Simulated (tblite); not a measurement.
# C3H13NOSi2: the cost of one run

Programs: tblite 0.8.0 and PySCF 2.14.0. All values are calculated, for the isolated system unless a continuum is named. Atoms count from 0, parts from 1.

## 1. Starting point

20 atoms, charge 0, multiplicity 1; geometry: distance geometry start.

## 2. Relaxing the cluster with GFN2-xTB

Job settings and geometry (Å):

```
{"job": {"kind": "relax", "xc": "GFN2-xTB", "basis": "xTB"}, "charge": 0, "multiplicity": 1}
C     -0.368634    -0.040109     2.149054
Si    -0.845421    -0.870046     0.612597
C     -1.092251    -2.657675     0.903269
C     -2.426662    -0.155217    -0.027778
O      0.409259    -0.646985    -0.620668
Si     0.915119     0.939516    -1.279889
N      2.331079     0.723634    -2.370617
H      0.642522     0.190007     2.163113
H     -0.913518     0.833923     2.254480
H     -0.579056    -0.655862     2.980401
H     -0.201909    -3.175806     0.666284
H     -1.869618    -3.024624     0.288359
H     -1.321548    -2.826269     1.909713
H     -3.151373    -0.891053    -0.081874
H     -2.272450     0.262281    -0.967871
H     -2.775964     0.571081     0.643326
H     -0.165988     1.479477    -2.040317
H      1.241202     1.821225    -0.228972
H      3.094206     0.102759    -2.007732
H      2.642714     1.498252    -2.904327
```

Level: GFN2-xTB geometry optimisation, gas phase.

The run is started by

```sh
> OMP_NUM_THREADS=1 python cluster_run.py task.json out
```

This one command runs all jobs of the session in turn.

**Question.** How long does this first job take on 1 thread of Arm Neoverse V1, shared host?

About 5.8 s.
